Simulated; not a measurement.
# Ni: one candidate structure, part 3 of 3

Aim: relax Ni from this start, grey arsenic (A7) type (R-3m, No. 166), and see where it ends.

DFT r2SCAN, scalar-relativistic, plane waves, PAW. The steps go on from the part before.

**4. Coarse relaxation**

input.yaml reads:

```yaml
crystal:
  lattice:
    - [0.0, 1.73644464, 1.73644464]
    - [1.73644464, 0.0, 1.73644464]
    - [1.73644464, 1.73644464, 0.0]
  atoms:
    - { symbol: Ni, position: [0.5, 0.5, 0.5], spin: 0.83 }
basis:
  ecutwfc: 500
kpoints:
  mp_grid: { grid: [8, 8, 8] }
hamiltonian:
  xc: r2scan
scf:
  occupations: { method: gaussian, width: 0.1 }
  lower_state_search: "off"
output:
  forces: true
  stress: true
  eigenvalues: true
  populations: true
magnetization:
  spin_polarized: true
relax:
  adjacent_minimum: "off"
  f_tol: 0.04
  max_steps: 70
  cell: { stress_tol: 0.4 }
```

What it wrote (excerpt; [...] marks lines left out):

```text
Warning: RAYON_NUM_THREADS=1 ignored (pool sized by the plan → 1); use --threads N
[...]
Pseudopotentials: kind: paw
Pseudopotential: Ni, paw, valence charge 18, recommended cutoff 500 eV (meta_gga), Ni.paw
Functional definition: r2SCAN
[...]
Crystal: 1 atoms, lattice volume = 10.472 Å³
Basis set: ecut = 500 eV, 283 PW (Γ), exchange–correlation on 72×72×72 points (64 copies of the dense FFT grid, shifted against one another)
[...]
  cell:  # Å, volume = 10.4842 Å³
    - [9.553822561679232e-36, 1.7371404144596359, 1.7371404144596359]
    - [1.7371404144596359, 3.184607520559744e-36, 1.7371404144596359]
    - [1.7371404144596359, 1.7371404144596359, 6.369215041119488e-36]
  atoms:
    - { symbol: Ni, position: [0.5, 0.5, 0.5] }
--- Löwdin populations: 1 site ---
  site symbol       q [e]    m [muB]
     0     Ni     17.7749     0.7490
  spilling = 0.012506 (of n_electrons = 18.000000)
```

Run time: 4.6 s. Hardware: 1 thread of an x86-64 CPU, shared host; peak memory 0.35 GiB.

The steps of the relaxation:

| step | E - E(step 1) (eV/cell) | largest force component (eV/Å) | pressure (GPa) | volume (Å³) |
| --- | --- | --- | --- | --- |
| 1 | 0.0000 | 0.0000 | 0.56 | 10.47 |
| 2 | 0.0000 | 0.0000 | 0.29 | 10.48 |
| 3 | 0.0000 | 0.0000 | 0.29 | 10.48 |

Step 1 is the start. Step 3 repeats the geometry before it on a plane-wave basis chosen anew for that cell, so its energy need not be comparable with the rows above.

Lengths and angles in the start's conventional setting:

|  | before | after | change |
| --- | --- | --- | --- |
| a (Å) | 3.473 | 3.474 | 0.0 % |
| b (Å) | 3.473 | 3.474 | 0.0 % |
| c (Å) | 3.473 | 3.474 | 0.0 % |
| volume (Å³/atom) | 10.47 | 10.48 | +0.1 % |
| shortest distance (Å) | 2.456 | 2.457 | 0.0 % |
| space group (0.01 Å) | Fm-3m | Fm-3m | same |

The run keeps the 48 symmetry operations of the start, so it could not have lowered the symmetry.

Per atom:

| atom | moment in the atom's sphere (μB) | Löwdin electrons |
| --- | --- | --- |
| Ni1 | 0.77 | 17.78 |

The Löwdin counts miss 0.22 of the 18 electrons, which the atomic orbitals do not span, so they are no charges.

**5. Full relaxation**

input.yaml reads:

```yaml
crystal:
  lattice:
    - [0.0, 1.7371404145, 1.7371404145]
    - [1.7371404145, 0.0, 1.7371404145]
    - [1.7371404145, 1.7371404145, 0.0]
  atoms:
    - { symbol: Ni, position: [0.5, 0.5, 0.5], spin: 0.84 }
basis:
  ecutwfc: 500
kpoints:
  mp_grid: { grid: [28, 28, 28] }
hamiltonian:
  xc: r2scan
scf:
  occupations: { method: gaussian, width: 0.1 }
output:
  forces: true
  stress: true
  eigenvalues: true
  populations: true
magnetization:
  spin_polarized: true
relax:
  adjacent_minimum: "off"
  f_tol: 0.01
  max_steps: 80
  cell: { stress_tol: 0.05 }
```

What it wrote (excerpt; [...] marks lines left out):

```text
Warning: RAYON_NUM_THREADS=1 ignored (pool sized by the plan → 1); use --threads N
[...]
[... 3 set-up lines as earlier in the session ...]
[...]
Crystal: 1 atoms, lattice volume = 10.484 Å³
Basis set: ecut = 500 eV, 283 PW (Γ), exchange–correlation on 72×72×72 points (64 copies of the dense FFT grid, shifted against one another)
[...]
  cell:  # Å, volume = 10.5137 Å³
    - [-6.178138589885903e-34, 1.73877147379115, 1.73877147379115]
    - [1.73877147379115, -8.606401824312706e-34, 1.73877147379115]
    - [1.73877147379115, 1.73877147379115, -1.179100934487245e-33]
  atoms:
    - { symbol: Ni, position: [0.5, 0.5, 0.5] }
--- Löwdin populations: 1 site ---
  site symbol       q [e]    m [muB]
     0     Ni     17.7758     0.7803
  spilling = 0.012457 (of n_electrons = 18.000000)
```

It took 2.4 min on 1 thread of an x86-64 CPU, shared host; peak memory 0.59 GiB.

The steps of the relaxation:

```csv
step,E - E(step 1) (eV/cell),largest force component (eV/Å),pressure (GPa),volume (Å³)
1,0.0000,0.0000,0.62,10.48
2,0.0000,0.0000,0.33,10.50
3,0.0000,0.0000,0.00,10.51
4,-0.0001,0.0000,0.00,10.51
```

Step 1 is the start. Step 4 repeats the geometry before it on a plane-wave basis chosen anew for that cell, so its energy need not be comparable with the rows above.

Lengths and angles in the start's conventional setting:

|  | before | after | change |
| --- | --- | --- | --- |
| a (Å) | 3.474 | 3.478 | +0.1 % |
| b (Å) | 3.474 | 3.478 | +0.1 % |
| c (Å) | 3.474 | 3.478 | +0.1 % |
| volume (Å³/atom) | 10.48 | 10.51 | +0.3 % |
| shortest distance (Å) | 2.457 | 2.459 | +0.1 % |
| space group (0.01 Å) | Fm-3m | Fm-3m | same |

The run keeps the 48 symmetry operations of the start, so it could not have lowered the symmetry.

Site by site:

| atom | moment in the atom's sphere (μB) | Löwdin electrons |
| --- | --- | --- |
| Ni1 | 0.80 | 17.78 |

The Löwdin counts miss 0.22 of the 18 electrons, which the atomic orbitals do not span, so they are no charges.

**6. Results**

What follows sums up all 3 parts. Changes of volume or cell count from the first structure of part 1.

```
           quantity                                                                      value
cell (conventional)  a = 3.478 Å, b = 3.478 Å, c = 3.478 Å, α = 90.00°, β = 90.00°, γ = 90.00°
        space group                                                            Fm-3m (No. 225)
             volume                                                              10.51 Å³/atom
    gap on the mesh                                                               none (metal)
     largest moment                                                                    0.80 μB
```

**Reading.** The structure ended in another space group than at the start: R-3m to Fm-3m. Other magnetic orders or occupations could lie lower; they were not searched in full. 
